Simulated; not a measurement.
# Ti3W2N5: one candidate of a structure search, part 4 of 4

Aim: relax a trial structure of Ti3W2N5 and see where it ends.

DFT PBE, scalar-relativistic, plane waves, PAW. The steps go on from the part before.

### Step 8. Outcome

This closing draws on all 4 parts. Changes of volume or cell count from the first structure of part 1.

```
                                                              quantity                                                                        value
                                symmetry at the end (tolerance 0.05 Å)                                                  space group P-6m2 (No. 187)
                                                     conventional cell  a = 2.874 Å, b = 2.874 Å, c = 13.957 Å, α = 90.00°, β = 90.00°, γ = 120.00°
                                                                volume                                                                 9.98 Å³/atom
energy over the elements (uncorrected; H, N, O, F and Cl as molecules)                                                                -1.07 eV/atom
                                                       gap on the mesh                                                                 none (metal)
```

What this shows: The space group P-6m2 (No. 187) is kept, and the volume per atom shrinks by 22.5 % from the first guess. A negative formation energy is needed for stability but isn't enough; other structures and compounds were not set against it here. No finished test with a distortion of lower symmetry is shown, so the end may be a saddle point. The runs treat W without spin-orbit coupling. Some metallic runs here have no spin polarisation while others do, so their energies compare only roughly. Other magnetic orders were not searched.

Wall times with 10 atoms in the input, where recorded: PBE single point, 52 s; PBE cell relaxation (3 runs), 55 s to 9.1 min each. They ran on one thread of Intel Xeon at 2.5 GHz (Skylake/Cascade Lake). Launch command: `dft run input.yaml --threads 1 --pin off --max-ram 2560MiB --backend cpu --events-out ev --progress --plain --runs-dir out`. This isn't a like-for-like benchmark. The hosts were shared, and the program was a development build.
